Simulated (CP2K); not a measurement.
**KLi (Lithium Potassium) at MP2/def2-TZVP**

What is the energy change on altering one bond length of KLi (Lithium Potassium) at MP2/def2-TZVP? 

The results are computed with CP2K 2026.2.

6 further runs of the same task are left out: 5 that didn't finish, 1 set aside as unsound or not needed.

## (1) Starting point

KLi has 2 atoms, charge 0, and is taken as a singlet. As SMILES, `[Li][K]`. The bond length is the measured one.

Bond lengths: Li1–K2 3.270 Å.

## (2) A single-point energy at MP2/def2-TZVP

The input, qs.inp:

```
&GLOBAL
   PROJECT_NAME qs
   RUN_TYPE ENERGY
   PRINT_LEVEL MEDIUM
&END GLOBAL

&FORCE_EVAL
   METHOD QUICKSTEP
   &DFT
      BASIS_SET_FILE_NAME ./def2_tzvp.basis
      POTENTIAL_FILE_NAME POTENTIAL
      &QS
         METHOD GAPW
         EPS_DEFAULT 1.0E-10
      &END QS
      &MGRID
         CUTOFF 280
         REL_CUTOFF 50
         NGRIDS 4
      &END MGRID
      &POISSON
         PERIODIC NONE
         POISSON_SOLVER MULTIPOLE
      &END POISSON
      &SCF
         SCF_GUESS ATOMIC
         EPS_SCF 1.0E-07
         MAX_SCF 80
         ADDED_MOS 10
         &DIAGONALIZATION
            ALGORITHM STANDARD
         &END DIAGONALIZATION
         &MIXING
            METHOD DIRECT_P_MIXING
            ALPHA 0.4
         &END MIXING
      &END SCF
      &XC
         &XC_FUNCTIONAL NONE
         &END XC_FUNCTIONAL
         &HF
            FRACTION 1
            &SCREENING
               EPS_SCHWARZ 1.0E-10
            &END SCREENING
            &MEMORY
               MAX_MEMORY 1050
            &END MEMORY
         &END HF
         &WF_CORRELATION
            &MP2
               METHOD DIRECT_CANONICAL
            &END MP2
            MEMORY 900
         &END WF_CORRELATION
      &END XC
      &PRINT
         &MOMENTS
            PERIODIC F
            REFERENCE COM
            MAX_MOMENT 1
         &END MOMENTS
         &MO ON
            ENERGIES T
            OCCUPATION_NUMBERS T
            NDIGITS 6
            &EACH
               QS_SCF 0
            &END EACH
            ADD_LAST NUMERIC
         &END MO
         &LOWDIN ON
         &END LOWDIN
         &HIRSHFELD OFF
         &END HIRSHFELD
      &END PRINT
   &END DFT
   &SUBSYS
      &CELL
         ABC 9.4 9.4 12.7
         PERIODIC NONE
      &END CELL
      &COORD
         Li     0.000000     0.000000     0.000000
         K      0.000000     0.000000     3.270000
      &END COORD
      &TOPOLOGY
         &CENTER_COORDINATES
         &END CENTER_COORDINATES
      &END TOPOLOGY
      &KIND Li
         BASIS_SET def2-TZVP
         POTENTIAL ALL
         LEBEDEV_GRID 194
         RADIAL_GRID 100
      &END KIND
      &KIND K
         BASIS_SET def2-TZVP
         POTENTIAL ALL
         LEBEDEV_GRID 194
         RADIAL_GRID 100
      &END KIND
   &END SUBSYS
&END FORCE_EVAL
```

Launch:

```sh
$ OMP_NUM_THREADS=1 cp2k.psmp -i qs.inp > qs.out 2>&1
```

The log of the run:

```text
CP2K| version string:                                       CP2K version 2026.2
[...]
 GLOBAL| Method name                                                        CP2K
[...]
 GLOBAL| Run type                                                         ENERGY
[...]
 DFT| Spin restricted Kohn-Sham (RKS) calculation                            RKS
 DFT| Multiplicity                                                             1
[...]
 DFT| Charge                                                                   0
[...]
 QS| Method:                                                                GAPW
[...]
 QS| Density cutoff [a.u.]:                                                140.0
[...]
 QS| Relative density cutoff [a.u.]:                                        25.0
[...]
                             - Atoms:                                          2
[...]
                             - Spherical basis functions:                     47
[...]
 Number of electrons:                                                         22
[...]
     1 P_Mix/Diag. 0.40E+00    2.3     0.51206396      -606.5333714652 -6.07E+02
[...]
    17 DIIS/Diag.  0.21E-07    0.3     0.00000009      -606.5839820087 -4.55E-13
  *** SCF run converged in    17 steps ***
[...]
  Overlap energy of the core charge distribution:               0.00000000000000
  Self energy of the core charge distribution:               -260.93768239083727
  Core Hamiltonian energy:                                   -355.44466787454820
  Hartree energy:                                              47.57596440502853
  Exchange-correlation energy:                                  0.00000000000000
  Hartree-Fock Exchange energy:                               -34.45813986398410
[...]
                     Mulliken Population Analysis
 #  Atom  Element  Kind  Atomic population                           Net charge
       1     Li       1          3.173182                             -0.173182
       2     K        2         18.826818                              0.173182
 # Total charge                             22.000000                 -0.000000
[...]
  Dipole moment [Debye]
    X= -0.1912593E-08 Y= -0.1912560E-08 Z=  0.4133563E+01  Total=      4.1335627
[...]
 ENERGY| Total FORCE_EVAL ( QS ) energy [hartree]           -606.796333179017665
[...]
```

It took 8.1 s on 1 thread of Arm Neoverse V1, shared host; peak memory 0.53 GiB.

## (3) The distorted shape, same level

The input, job.inp:

```
&GLOBAL
  PROJECT_NAME job
  RUN_TYPE ENERGY
  PRINT_LEVEL MEDIUM
&END

&FORCE_EVAL
  METHOD QUICKSTEP
  &DFT
    BASIS_SET_FILE_NAME ./def2_tzvp.basis
    POTENTIAL_FILE_NAME POTENTIAL
    CHARGE 0
    MULTIPLICITY 1
    &QS
      METHOD GAPW
      EPS_DEFAULT 1.0E-10
    &END
    &MGRID
      CUTOFF 280
      REL_CUTOFF 50
      NGRIDS 4
    &END
    &POISSON
      PERIODIC NONE
      POISSON_SOLVER MULTIPOLE
    &END
    &SCF
      SCF_GUESS ATOMIC
      EPS_SCF 1.0E-07
      MAX_SCF 80
      ADDED_MOS 5
      &DIAGONALIZATION
        ALGORITHM STANDARD
      &END
      &MIXING
        METHOD DIRECT_P_MIXING
        ALPHA 0.4
      &END
    &END
    &XC
      &XC_FUNCTIONAL NONE
      &END
      &HF
        FRACTION 1
        &SCREENING
          EPS_SCHWARZ 1.0E-10
          SCREEN_ON_INITIAL_P F
        &END
        &INTERACTION_POTENTIAL
          POTENTIAL_TYPE COULOMB
        &END
        &MEMORY
          MAX_MEMORY 1050
        &END
      &END
      &WF_CORRELATION
        &MP2
          METHOD DIRECT_CANONICAL
        &END
        MEMORY 900
      &END
    &END
    &PRINT
      &MOMENTS
        PERIODIC F
        REFERENCE COM
        MAX_MOMENT 1
      &END
      &MO ON
        ENERGIES T
        OCCUPATION_NUMBERS T
        NDIGITS 6
        &EACH
          QS_SCF 0
        &END
        ADD_LAST NUMERIC
      &END
      &LOWDIN ON
      &END
      &HIRSHFELD OFF
      &END
    &END
  &END
  &SUBSYS
    &CELL
      ABC [angstrom] 9.4 9.4 13.7
      PERIODIC NONE
    &END
    &COORD
      Li     0.000000     0.000000    -0.981000
      K      0.000000     0.000000     3.270000
    &END
    &TOPOLOGY
      &CENTER_COORDINATES
      &END
    &END
    &KIND Li
      BASIS_SET def2-TZVP
      POTENTIAL ALL
      LEBEDEV_GRID 194
      RADIAL_GRID 100
    &END
    &KIND K
      BASIS_SET def2-TZVP
      POTENTIAL ALL
      LEBEDEV_GRID 194
      RADIAL_GRID 100
    &END
  &END
&END
```

Launch:

```sh
$ OMP_NUM_THREADS=1 cp2k.psmp -i job.inp -o job.out
```

The log of the run:

```text
CP2K| version string:                                       CP2K version 2026.2
[...]
 GLOBAL| Method name                                                        CP2K
[...]
 GLOBAL| Run type                                                         ENERGY
[...]
 DFT| Spin restricted Kohn-Sham (RKS) calculation                            RKS
 DFT| Multiplicity                                                             1
[...]
 DFT| Charge                                                                   0
[...]
 QS| Method:                                                                GAPW
[...]
 QS| Density cutoff [a.u.]:                                                140.0
[...]
 QS| Relative density cutoff [a.u.]:                                        25.0
[...]
                             - Atoms:                                          2
[...]
                             - Spherical basis functions:                     47
[...]
 Number of electrons:                                                         22
[...]
     1 P_Mix/Diag. 0.40E+00    2.3     0.55282786      -606.4929681618 -6.06E+02
[...]
    16 DIIS/Diag.  0.18E-07    0.3     0.00000005      -606.5788261750  3.41E-13
  *** SCF run converged in    16 steps ***
[...]
  Overlap energy of the core charge distribution:               0.00000000000000
  Self energy of the core charge distribution:               -260.93768239083727
  Core Hamiltonian energy:                                   -355.49419244626893
  Hartree energy:                                              47.60824842450874
  Exchange-correlation energy:                                  0.00000000000000
  Hartree-Fock Exchange energy:                               -34.43406554781952
[...]
                     Mulliken Population Analysis
 #  Atom  Element  Kind  Atomic population                           Net charge
       1     Li       1          3.169356                             -0.169356
       2     K        2         18.830644                              0.169356
 # Total charge                             22.000000                 -0.000000
[...]
  Dipole moment [Debye]
    X=  0.1534204E-08 Y=  0.1534263E-08 Z=  0.5136152E+01  Total=      5.1361524
[...]
 ENERGY| Total FORCE_EVAL ( QS ) energy [hartree]           -606.788733076811468
[...]
```

Wall time 8.4 s (1 thread of Arm Neoverse V1, shared host); peak memory 0.58 GiB.

## (4) What came out

At MP2/def2-TZVP:

| quantity | value |
| --- | --- |
| first shape: total energy | -606.79633 Eh |
| first shape: dipole moment (of the density that the program reports) | 4.13 D |
| first shape: HOMO energy (Hartree–Fock orbitals) | -3.99 eV |
| first shape: LUMO energy (Hartree–Fock orbitals) | 0.31 eV |
| first shape: HOMO–LUMO gap (Hartree–Fock orbitals) | 4.30 eV |
| first shape: correlation energy | -212.4 mEh |
| distorted shape: total energy | -606.78873 Eh |
| distorted shape: dipole moment (of the density that the program reports) | 5.14 D |
| distorted shape: HOMO energy (Hartree–Fock orbitals) | -3.63 eV |
| distorted shape: LUMO energy (Hartree–Fock orbitals) | 0.03 eV |
| distorted shape: HOMO–LUMO gap (Hartree–Fock orbitals) | 3.66 eV |
| distorted shape: correlation energy | -209.9 mEh |
| energy change with the Li1–K2 bond stretched from 3.270 to 4.251 Å | 0.207 eV |

With the Li1–K2 bond stretched from 3.270 to 4.251 Å the energy rises by 0.21 eV (20.0 kJ/mol). The first shape isn't relaxed at this level, so the change isn't measured from a minimum.
